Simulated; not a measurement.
I need a rigid scan of one bond length of ClHZn, SMILES [Cl][ZnH]. Use the Python package of the program (0.2.0). Level of theory (for the species named): Hartree-Fock, def2-TZVP basis, multiplicity 1.

```xyz
3

Cl    1.6680   -0.5493    0.8447
Zn   -0.1513   -0.1191   -0.0928
H    -1.5276    0.6037   -0.7651
```

`scan_clhzn.py`
```python
from dataclasses import dataclass
import warnings

import dft as az
from ase import Atoms
import numpy as np


@dataclass
class Options:
    basis: str = 'def2-TZVP'
    xc: str = 'hf'


opts = Options()

warnings.simplefilter('ignore', az.DeckWarning)

atoms = Atoms(['Cl', 'Zn', 'H'], positions=[
    [1.668, -0.5493, 0.8447],
    [-0.1513, -0.1191, -0.0928],
    [-1.5276, 0.6037, -0.7651],
])
mol = az.Crystal.molecule_from_ase(atoms)

symbols = [site.symbol for site in mol.cartesian_sites]
start = np.array([site.position_ang for site in mol.cartesian_sites])
axis = (start[0] - start[1]) / np.linalg.norm(start[0] - start[1])
moving = [0]
lengths, energies = [1.78, 1.92, 2.09, 2.3, 2.61, 3.14, 3.76, 4.6], []
for length in lengths:
    xyz = start.copy()
    xyz[moving] += (length - np.linalg.norm(start[0] - start[1])) * axis
    point = az.Crystal.molecule()
    for symbol, place in zip(symbols, xyz):
        point = point.atom(symbol, place.tolist())
    calculation = point.calculation().basis(gaussian=opts.basis).functional(opts.xc).spin('collinear')
    report = calculation.run().report
    energies.append(report['free_energy_ev'])
    print(f'r = {length:6.3f} A  E = {energies[-1]:.5f} eV  <S^2> = {abs(report["mean_field"]["state"]["spin_squared"]):.3f}')

print('energy above the lowest point (eV):', [round(e - min(energies), 3) for e in energies])
```

```console
$ python scan_clhzn.py
r =  1.780 A  E = -60895.78662 eV  <S^2> = 0.000
r =  1.920 A  E = -60896.95269 eV  <S^2> = 0.000
r =  2.090 A  E = -60897.43503 eV  <S^2> = 0.000
r =  2.300 A  E = -60897.31654 eV  <S^2> = 0.000
r =  2.610 A  E = -60896.58601 eV  <S^2> = 0.000
r =  3.140 A  E = -60895.14037 eV  <S^2> = 0.000
r =  3.760 A  E = -60894.23287 eV  <S^2> = 0.850
r =  4.600 A  E = -60894.05062 eV  <S^2> = 1.012
energy above the lowest point (eV): [1.648, 0.482, 0.0, 0.118, 0.849, 2.295, 3.202, 3.384]
```

Total energies depend on the basis set; only differences at equal settings carry meaning. The rest of the molecule is held rigid at a force-field or estimated start geometry, and the basis set is modest; single-reference methods fail as a bond breaks. The expectation value of S² is noticeably off S(S+1) in at least one run, so that state is spin-contaminated. Hartree-Fock leaves correlation out, so bond, atomisation and ionisation energies come out well too low. Wall time of the script: 24 s on 1 thread of Intel(R) Xeon(R) Processor @ 2.30GHz (shared host), peak memory 0.29 GiB.
